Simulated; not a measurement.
# Ga2SiS: one candidate of a structure search, part 2 of 2

The task: take a trial cell of Ga2SiS to zero force and stress.

DFT PBE, scalar-relativistic, plane waves, PAW. The steps go on from the part before.

**4. Relaxation on the finer mesh**

The end of the coarse run is made exact in the group found at a tolerance of 0.06 Å and reduced to its primitive cell.

Input file input.yaml:

```yaml
crystal:
  lattice:
    - [3.7814874962, 0.0, 0.0]
    - [0.0, 3.7814874962, 0.0]
    - [0.0, 0.0, 5.214629824]
  atoms:
    - { symbol: Ga, position: [0.0, 0.5, 0.5] }
    - { symbol: Ga, position: [0.5, 0.0, 0.5] }
    - { symbol: Si, position: [0.5, 0.5, 0.0] }
    - { symbol: S, position: [0.0, 0.0, 0.0] }
basis:
  ecutwfc: 420
kpoints:
  mp_grid: { grid: [12, 12, 10] }
hamiltonian:
  xc: pbe
scf:
  occupations: { method: gaussian, width: 0.1 }
output:
  forces: true
  stress: true
  eigenvalues: true
relax:
  adjacent_minimum: "off"
  f_tol: 0.01
  max_steps: 80
  cell: { stress_tol: 0.05 }
```

Started as:

```bash
> dft run input.yaml --threads 1 --pin off --max-ram 2048MiB --backend cpu --events-out ev --progress --plain --runs-dir out
```

The log of the run:

```text
Warning: RAYON_NUM_THREADS=1 ignored (pool sized by the plan → 1); use --threads N
Engine: dft, x86_64-unknown-linux-gnu
Pseudopotentials: kind: paw
Pseudopotential: Ga, paw, valence charge 13, recommended cutoff 420 eV (normal), Ga.paw
Pseudopotential: Si, paw, valence charge 4, recommended cutoff 420 eV (normal), Si.paw
Pseudopotential: S, paw, valence charge 6, recommended cutoff 420 eV (normal), S.paw
Functional definition: PBE
  parameter kappa = 0.804
  parameter beta = 0.06672455060314922
  exchange = pbe_x(kappa = kappa, mu = beta*pi^2/3)
  correlation = pbe_c(beta = beta)
Crystal: 4 atoms, lattice volume = 74.567 Å³
Basis set: ecut = 420 eV, 1465 PW (Γ), exchange–correlation on 54×54×72 points (8 copies of the dense FFT grid, shifted against one another)
Bands: 22, of which v1, the nominal top of the filled ones, is band 18 counted from 1 (17 counted from 0)
Symmetry: 16 space group operations
Space group: P4/mmm (ITA 123), of the structure as read, at distance tolerance 4.2e-5 Å
k-points: 168 of 1440
Non-local potential: Ga, projectors of the file, l = 0: 2, l = 1: 2, l = 2: 3, l = 3: 1
Non-local potential: Si, projectors of the file, l = 0: 2, l = 1: 2, l = 2: 2
Non-local potential: S, projectors of the file, l = 0: 2, l = 1: 2, l = 2: 2
PAW form: soft (Blöchl's): semilocal exchange-correlation on the pseudo side does not see the compensation charge
PAW one-centre angular grid: Ga, 590 points (default); XC on 64 Gauss nodes
PAW one-centre angular grid: Si, 110 points (default); XC on 64 Gauss nodes
PAW one-centre angular grid: S, 110 points (default); XC on 64 Gauss nodes
Initial density: superposition of atomic densities (neutral atoms: chi_scale 0, normalization atom), corrected by the library's trained network
Initial wavefunctions: pseudopotential atomic-orbital guess
Functional: x = pbe(κ = 0.804, μ = 0.2195149727645171), c = pbe(β = 0.06672455060314922)
SCF iter   1: F=—  HF=-9103.020797 eV  |F-HF|=—  |Δ(HF+E_count)|=         —  Δρ=3.50e-3  dr2=1.66e-2  ethr=1.77e-3  ⟨swp⟩=5.5  Hψ=16780  notcnv=0
preconditioner: auto → Kerker (q_TF=auto, 2.416 Å⁻¹)  [metal: Δε(μ)=0.010 eV  Ē_g=12.855 eV  σ=0.100 eV  W_gap=0.06  n_scr=20 (ndim 8)  ℏωp=25.8 eV  f_vac=0.000  D(μ)=1.01/eV (n_scr^D=2)]
SCF iter   2: F=—  HF=-9103.017353 eV  |F-HF|=—  |Δ(HF+E_count)|=   3.44e-3  Δρ=2.16e-3  dr2=6.62e-3  ethr=4.61e-5  ⟨swp⟩=1.3  Hψ=5115  notcnv=0
SCF iter   3: F=—  HF=-9103.016339 eV  |F-HF|=—  |Δ(HF+E_count)|=   1.01e-3  Δρ=9.70e-4  dr2=1.01e-3  ethr=1.84e-5  ⟨swp⟩=2.0  Hψ=6374  notcnv=0
SCF iter   4: F=—  HF=-9103.015706 eV  |F-HF|=—  |Δ(HF+E_count)|=   6.34e-4  Δρ=3.79e-4  dr2=1.40e-4  ethr=2.79e-6  ⟨swp⟩=2.0  Hψ=6669  notcnv=0
SCF iter   5: F=—  HF=-9103.015678 eV  |F-HF|=—  |Δ(HF+E_count)|=   2.79e-5  Δρ=1.30e-4  dr2=1.36e-5  ethr=3.89e-7  ⟨swp⟩=2.0  Hψ=5062  notcnv=0
SCF iter   6: F=—  HF=-9103.015792 eV  |F-HF|=—  |Δ(HF+E_count)|=   1.15e-4  Δρ=3.39e-5  dr2=9.16e-7  ethr=3.79e-8  ⟨swp⟩=2.0  Hψ=6553  notcnv=0
SCF iter   7: F=-9103.015792 eV  HF=-9103.015792 eV  |F-HF|=3.86e-9  |Δ(HF+E_count)|=   6.30e-8  Δρ=9.86e-6  dr2=9.03e-8  ethr=2.78e-10  ⟨swp⟩=3.1  Hψ=15037  notcnv=0
the search or the solves at the SCF's close seem to have found levels that the self-consistency loop had missed (the run counts 1). By its estimate they hold under 1e-12 electrons; where the run keeps them, the occupations were computed again with them
SCF 1 converged in 7 iterations: F = -9103.015792 eV  dr2 = 9.03e-8
relax step   1: F+E_penalty+E_count = -9103.01579248 eV  Δ(F+E_penalty+E_count) = +0.000e0 eV  max|allowed force component| = 1.127e-28 eV/Å  Δτ_max = 0.0000 Å  P = -0.282 GPa  Ω = 74.567 Å³  (7 SCF iters, dr2 threshold 1.00e-7 eV, accepted)
Crystal: 4 atoms, lattice volume = 75.191 Å³
Initial density: handed on by an earlier stage of this run
Initial wavefunctions: those handed on with the density
iter 1 solved again at ethr=2.71e-6 eV; its pass at ethr=3.10e-3 eV (dr2=9.75e-4 eV) is discarded
SCF iter   1: F=—  HF=-9103.021241 eV  |F-HF|=—  |Δ(HF+E_count)|=         —  Δρ=9.05e-4  dr2=1.03e-3  ethr=2.71e-6  ⟨swp⟩=2.1  Hψ=22379  notcnv=0
preconditioner: auto → Kerker (q_TF=auto, 2.413 Å⁻¹)  [metal: Δε(μ)=0.012 eV  Ē_g=12.787 eV  σ=0.100 eV  W_gap=0.07  n_scr=20 (ndim 8)  ℏωp=25.7 eV  f_vac=0.000  D(μ)=1.21/eV (n_scr^D=6)]
SCF iter   2: F=—  HF=-9103.021060 eV  |F-HF|=—  |Δ(HF+E_count)|=   1.81e-4  Δρ=5.87e-4  dr2=4.35e-4  ethr=2.71e-6  ⟨swp⟩=1.0  Hψ=3698  notcnv=0
SCF iter   3: F=—  HF=-9103.020956 eV  |F-HF|=—  |Δ(HF+E_count)|=   1.05e-4  Δρ=2.12e-4  dr2=3.67e-5  ethr=1.21e-6  ⟨swp⟩=2.2  Hψ=6481  notcnv=0
SCF iter   4: F=—  HF=-9103.021036 eV  |F-HF|=—  |Δ(HF+E_count)|=   8.03e-5  Δρ=6.49e-5  dr2=2.81e-6  ethr=1.02e-7  ⟨swp⟩=2.0  Hψ=6706  notcnv=0
SCF iter   5: F=-9103.021036 eV  HF=-9103.021036 eV  |F-HF|=6.52e-9  |Δ(HF+E_count)|=   2.18e-7  Δρ=2.06e-5  dr2=3.28e-7  ethr=1.11e-9  ⟨swp⟩=6.3  Hψ=17622  notcnv=0
SCF 2 converged in 5 iterations: F = -9103.021036 eV  dr2 = 3.28e-7
relax step   2: F+E_penalty+E_count = -9103.02103622 eV  Δ(F+E_penalty+E_count) = -5.244e-3 eV  max|allowed force component| = 2.330e-30 eV/Å  Δτ_max = 0.0000 Å  P = -0.565 GPa  Ω = 75.191 Å³  energy of the carried Pulay correction = -1.232e-4 eV  (5 SCF iters, dr2 threshold 4.00e-7 eV, accepted)
Crystal: 4 atoms, lattice volume = 73.851 Å³
Basis set: ecut = 420 eV, 1449 PW (Γ), exchange–correlation on 54×54×72 points (8 copies of the dense FFT grid, shifted against one another)
iter 1 solved again at ethr=8.27e-6 eV; its pass at ethr=3.10e-3 eV (dr2=2.98e-3 eV) is discarded
SCF iter   1: F=—  HF=-9103.022573 eV  |F-HF|=—  |Δ(HF+E_count)|=         —  Δρ=1.11e-3  dr2=3.00e-3  ethr=8.27e-6  ⟨swp⟩=1.6  Hψ=19970  notcnv=0
preconditioner: auto → Kerker (q_TF=auto, 2.420 Å⁻¹)  [metal: Δε(μ)=0.004 eV  Ē_g=12.865 eV  σ=0.100 eV  W_gap=0.03  n_scr=20 (ndim 8)  ℏωp=25.9 eV  f_vac=0.000  D(μ)=1.30/eV (n_scr^D=6)]
SCF iter   2: F=—  HF=-9103.022125 eV  |F-HF|=—  |Δ(HF+E_count)|=   4.48e-4  Δρ=6.26e-4  dr2=1.09e-3  ethr=8.27e-6  ⟨swp⟩=1.0  Hψ=3700  notcnv=0
SCF iter   3: F=—  HF=-9103.021872 eV  |F-HF|=—  |Δ(HF+E_count)|=   2.53e-4  Δρ=1.76e-4  dr2=8.96e-5  ethr=3.03e-6  ⟨swp⟩=2.0  Hψ=4128  notcnv=0
SCF iter   4: F=—  HF=-9103.021955 eV  |F-HF|=—  |Δ(HF+E_count)|=   8.32e-5  Δρ=5.82e-5  dr2=3.19e-6  ethr=2.49e-7  ⟨swp⟩=2.0  Hψ=4523  notcnv=0
SCF iter   5: F=-9103.021954 eV  HF=-9103.021955 eV  |F-HF|=3.59e-7  |Δ(HF+E_count)|=   6.97e-8  Δρ=1.31e-5  dr2=1.36e-7  ethr=1.11e-9  ⟨swp⟩=6.4  Hψ=18426  notcnv=0
SCF 3 converged in 5 iterations: F = -9103.021954 eV  dr2 = 1.36e-7
relax step   3: F+E_penalty+E_count = -9103.02195424 eV  Δ(F+E_penalty+E_count) = -9.180e-4 eV  max|allowed force component| = 1.886e-29 eV/Å  Δτ_max = 0.0000 Å  P = +0.453 GPa  Ω = 73.851 Å³  energy of the carried Pulay correction = +1.136e-4 eV  (5 SCF iters, dr2 threshold 4.00e-7 eV, accepted)
Crystal: 4 atoms, lattice volume = 74.446 Å³
iter 1 solved again at ethr=1.60e-6 eV; its pass at ethr=3.10e-3 eV (dr2=5.77e-4 eV) is discarded
SCF iter   1: F=—  HF=-9103.022746 eV  |F-HF|=—  |Δ(HF+E_count)|=         —  Δρ=4.77e-4  dr2=5.89e-4  ethr=1.60e-6  ⟨swp⟩=2.1  Hψ=19033  notcnv=0
preconditioner: auto → Kerker (q_TF=auto, 2.417 Å⁻¹)  [metal: Δε(μ)=0.010 eV  Ē_g=12.828 eV  σ=0.100 eV  W_gap=0.06  n_scr=20 (ndim 8)  ℏωp=25.8 eV  f_vac=0.000  D(μ)=1.29/eV (n_scr^D=6)]
SCF iter   2: F=—  HF=-9103.022658 eV  |F-HF|=—  |Δ(HF+E_count)|=   8.75e-5  Δρ=2.66e-4  dr2=2.13e-4  ethr=1.60e-6  ⟨swp⟩=1.0  Hψ=3703  notcnv=0
SCF iter   3: F=—  HF=-9103.022717 eV  |F-HF|=—  |Δ(HF+E_count)|=   5.85e-5  Δρ=7.67e-5  dr2=1.78e-5  ethr=5.91e-7  ⟨swp⟩=2.0  Hψ=4150  notcnv=0
SCF iter   4: F=—  HF=-9103.022712 eV  |F-HF|=—  |Δ(HF+E_count)|=   4.36e-6  Δρ=2.44e-5  dr2=5.89e-7  ethr=4.94e-8  ⟨swp⟩=2.0  Hψ=4564  notcnv=0
SCF iter   5: F=-9103.022712 eV  HF=-9103.022712 eV  |F-HF|=1.19e-8  |Δ(HF+E_count)|=   2.10e-8  Δρ=5.91e-6  dr2=1.89e-8  ethr=1.11e-9  ⟨swp⟩=5.2  Hψ=16686  notcnv=0
SCF 4 converged in 5 iterations: F = -9103.022712 eV  dr2 = 1.89e-8
relax step   4: F+E_penalty+E_count = -9103.02271213 eV  Δ(F+E_penalty+E_count) = -7.579e-4 eV  max|allowed force component| = 4.721e-30 eV/Å  Δτ_max = 0.0000 Å  P = -0.005 GPa  Ω = 74.446 Å³  energy of the carried Pulay correction = +7.415e-6 eV  (5 SCF iters, dr2 threshold 4.00e-7 eV, accepted)
Initial wavefunctions: pseudopotential atomic-orbital guess (no wavefunctions were taken with the density)
iter 1 solved again at ethr=6.36e-8 eV; its pass at ethr=3.10e-3 eV (dr2=2.29e-5 eV) is discarded
SCF iter   1: F=—  HF=-9103.022173 eV  |F-HF|=—  |Δ(HF+E_count)|=         —  Δρ=2.79e-4  dr2=1.24e-6  ethr=6.36e-8  ⟨swp⟩=3.0  Hψ=25976  notcnv=0
preconditioner: auto → Kerker (q_TF=auto, 2.417 Å⁻¹)  [metal: Δε(μ)=0.016 eV  Ē_g=12.832 eV  σ=0.100 eV  W_gap=0.09  n_scr=20 (ndim 8)  ℏωp=25.8 eV  f_vac=0.000  D(μ)=1.29/eV (n_scr^D=6)]
SCF iter   2: F=—  HF=-9103.022608 eV  |F-HF|=—  |Δ(HF+E_count)|=   4.35e-4  Δρ=1.41e-4  dr2=3.21e-7  ethr=3.44e-9  ⟨swp⟩=2.5  Hψ=5714  notcnv=0
SCF iter   3: F=—  HF=-9103.022705 eV  |F-HF|=—  |Δ(HF+E_count)|=   9.67e-5  Δρ=8.54e-6  dr2=1.01e-8  ethr=8.93e-10  ⟨swp⟩=2.3  Hψ=6574  notcnv=0
SCF iter   4: F=—  HF=-9103.022705 eV  |F-HF|=—  |Δ(HF+E_count)|=   2.30e-7  Δρ=1.02e-6  dr2=1.20e-9  ethr=2.81e-11  ⟨swp⟩=2.0  Hψ=6641  notcnv=0
SCF iter   5: F=—  HF=-9103.022705 eV  |F-HF|=—  |Δ(HF+E_count)|=  2.73e-11  Δρ=5.95e-7  dr2=4.04e-10  ethr=3.33e-12  ⟨swp⟩=1.2  Hψ=3744  notcnv=0
SCF iter   6: F=—  HF=-9103.022705 eV  |F-HF|=—  |Δ(HF+E_count)|=  1.93e-10  Δρ=1.77e-7  dr2=4.26e-11  ethr=1.12e-12  ⟨swp⟩=2.4  Hψ=4773  notcnv=0
SCF iter   7: F=-9103.022705 eV  HF=-9103.022705 eV  |F-HF|=3.64e-12  |Δ(HF+E_count)|=    0.00e0  Δρ=5.79e-8  dr2=3.85e-12  ethr=1.00e-12  ⟨swp⟩=4.0  Hψ=11593  notcnv=0
SCF 5 converged in 7 iterations: F = -9103.022705 eV  dr2 = 3.85e-12
relax step   5: F+E_penalty+E_count = -9103.02270499 eV  Δ(F+E_penalty+E_count) = +7.148e-6 eV  max|allowed force component| = 2.379e-30 eV/Å  Δτ_max = 0.0000 Å  P = -0.004 GPa  Ω = 74.446 Å³  stress off target by 8.16e-3 GPa  SCF on the basis re-selected at this cell (its energy is not comparable with the rows above)  (7 SCF iters)
basis re-selected at this cell: Δ(F+E_penalty+E_count) = +7.148e-6 eV, ΔP = +0.000 GPa vs the last step (what re-selecting the basis moved, of the pressure what is left beyond the Pulay correction that the steps carried, after the strain that the cell walked since its last selection, with what the two solves' SCF thresholds leave and, on support functions, any second-order correction that the steps lacked; it is no measure of the basis error at this ecutwfc). This SCF's stress stands 8.16e-3 GPa from its target on what of the cell is left free (relax.cell.stress_tol is 5.00e-2 GPa) and its largest allowed force component is 2.38e-30 eV/Å (relax.f_tol is 1.00e-2 eV/Å): within both
SCF converged after 7 iterations
Free energy (F): -9103.022705 eV
Harris-Foulkes:  -9103.022705 eV  (|F-HF|=3.64e-12)
Internal energy: -9103.016255 eV  (E = F + TS)
E sigma→0 (E₀):  -9103.019480 eV
Entropy (-TS):   -0.006450 eV (-1.613 meV/atom)
Fermi energy:    8.784494 eV
--- Per-component energies (eV) ---
  E_band       = -71.099558
  E_kinetic    = 371.783455
  E_local      = -4402.939084  (includes V_loc(G=0)·N_el)
  E_nonlocal   = 897.732067
  E_hartree    = 2062.689135
  E_xc         = -290.524573
  E_vxc        = -249.475727  (∫ρ·V_xc dr)
  E_paw        = -5080.559625  (= ΣΔE_a)
  E_vpaw       = -813.578349  (= ΣTr[D̂ρ^β])
  E_aug_tail   = -0.000251  (compensation charges beyond the density's cutoff)
  E_ewald      = -2661.197379
  E_smearing   = -0.006450  (= −TS)
  E_closure    = -0.000000  (closes the sum)
  Σ components = -9103.022705   (vs F -9103.022705, Δ=0.00e0)
--- Forces (eV/Å), atoms counted from 1 ---
  atom   1  Ga     0.00000000    -0.00000000     0.00000000
  atom   2  Ga     0.00000000     0.00000000     0.00000000
  atom   3  Si    -0.00000000     0.00000000     0.00000000
  atom   4  S     -0.00000000     0.00000000     0.00000000
  max |Σ_I F_I| component: 3.11e-30 eV/Å
--- Stress (GPa, compression-positive) ---
       -0.008162      -0.000000      -0.000000
       -0.000000      -0.008162       0.000000
       -0.000000       0.000000       0.003553
  P = ⅓ Tr σ = -0.0043 GPa (-0.043 kbar)
--- Band table (eV; the first three rows and the last of 168) ---
  k-point 0: bands = ["-6.5250", "-6.3947", "-6.3839", "-6.2458", "-6.2458", "-6.0529", "-6.0529", "-6.0511", "-5.9238", "-5.7652", "-5.5652", "-0.0592", "3.0745", "3.9997", "4.8311", "4.8311", "8.8736", "9.5910", "9.8282", "9.8282", "13.6686", "13.9311"]
  k-point 1: bands = ["-6.5250", "-6.3925", "-6.3838", "-6.2460", "-6.2460", "-6.0529", "-6.0529", "-6.0509", "-5.9238", "-5.7652", "-5.5518", "-0.1990", "3.1381", "4.1867", "4.8487", "4.8487", "8.9178", "9.5394", "9.7390", "9.7390", "13.0793", "13.8899"]
  k-point 2: bands = ["-6.5250", "-6.3871", "-6.3835", "-6.2464", "-6.2464", "-6.0530", "-6.0530", "-6.0505", "-5.9238", "-5.7652", "-5.5155", "-0.5165", "3.2288", "4.7383", "4.8963", "4.8963", "9.0480", "9.4154", "9.5182", "9.5182", "12.2924", "13.1536"]
  k-point 167: bands = ["-6.3970", "-6.3970", "-6.3252", "-6.3028", "-6.0897", "-6.0897", "-6.0338", "-6.0319", "-5.9935", "-5.9935", "-3.9368", "2.1647", "2.4709", "2.4709", "4.0246", "4.0768", "4.0768", "4.6143", "9.0669", "12.1159", "12.6463", "12.6463"]
--- Relaxed structure (4 steps of the walk, 4 accepted, 1 SCFs on fresh bases) ---
  F+E_penalty+E_count = -9103.02270499 eV   max|allowed force component| = 2.379e-30 eV/Å   (the final SCF, on the basis selected at the relaxed cell)
  cell:  # Å, volume = 74.4463 Å³
    - [3.746118592715977, -1.7302952430353083e-34, 5.688345611478576e-33]
    - [-5.190885729105924e-34, 3.746118592715977, 1.7302952430353082e-33]
    - [7.844166271776261e-33, 2.3860581815289006e-33, 5.3049337100916585]
  atoms:
    - { symbol: Ga, position: [-8.978114531534538e-35, 0.5, 0.5] }
    - { symbol: Ga, position: [0.5, -4.6140831526373935e-34, 0.5] }
    - { symbol: Si, position: [0.5, 0.5, -6.812264816642437e-35] }
    - { symbol: S, position: [-3.7097437441774445e-35, 4.090851992070987e-34, 6.936697979408371e-35] }
```

Run time: 30 s. Hardware: 1 thread of AMD EPYC 9R45 (Zen 5), shared host; peak memory 0.58 GiB.

Relaxation path:

```
step  energy from step 1 (eV/cell)  largest force component (eV/Å)  pressure (GPa)  volume (Å³)
   1                        0.0000                          0.0000           -0.28        74.57
   2                       -0.0052                          0.0000           -0.57        75.19
   3                       -0.0062                          0.0000            0.45        73.85
   4                       -0.0069                          0.0000            0.00        74.45
   5                       -0.0069                          0.0000            0.00        74.45
```

Step 1 is the start. Step 5 repeats the geometry before it on a plane-wave basis chosen anew for that cell, so its energy need not be comparable with the rows above.

|  | before | after | change |
| --- | --- | --- | --- |
| a (Å) | 3.781 | 3.746 | -0.9 % |
| b (Å) | 3.781 | 3.746 | -0.9 % |
| c (Å) | 5.215 | 5.305 | +1.7 % |
| volume (Å³/atom) | 18.64 | 18.61 | -0.2 % |
| shortest distance (Å) | 2.674 | 2.649 | -0.9 % |
| space group (0.01 Å) | P4/mmm | P4/mmm | same |

The run keeps the 16 symmetry operations of the start, so it could not have lowered the symmetry.

**5. Outcome**

The summary covers parts 1 to 2. Changes of volume or cell count from the first structure of part 1.

| quantity | value |
| --- | --- |
| symmetry at the end (tolerance 0.05 Å) | space group P4/mmm (No. 123) |
| conventional cell | a = 3.746 Å, b = 3.746 Å, c = 5.305 Å, α = 90.00°, β = 90.00°, γ = 90.00° |
| volume | 18.61 Å³/atom |
| energy over the elements | +0.22 eV/atom |
| gap on the mesh | none (metal) |

The space group P4/mmm (No. 123) is kept, and the volume per atom grows by 21.2 % from the first guess. The formation energy is positive, so the separate elements lie lower. No finished test with a distortion of lower symmetry is shown, so the end may be a saddle point. The final runs have no spin polarisation, so no magnetic state was tried and one may lie lower.
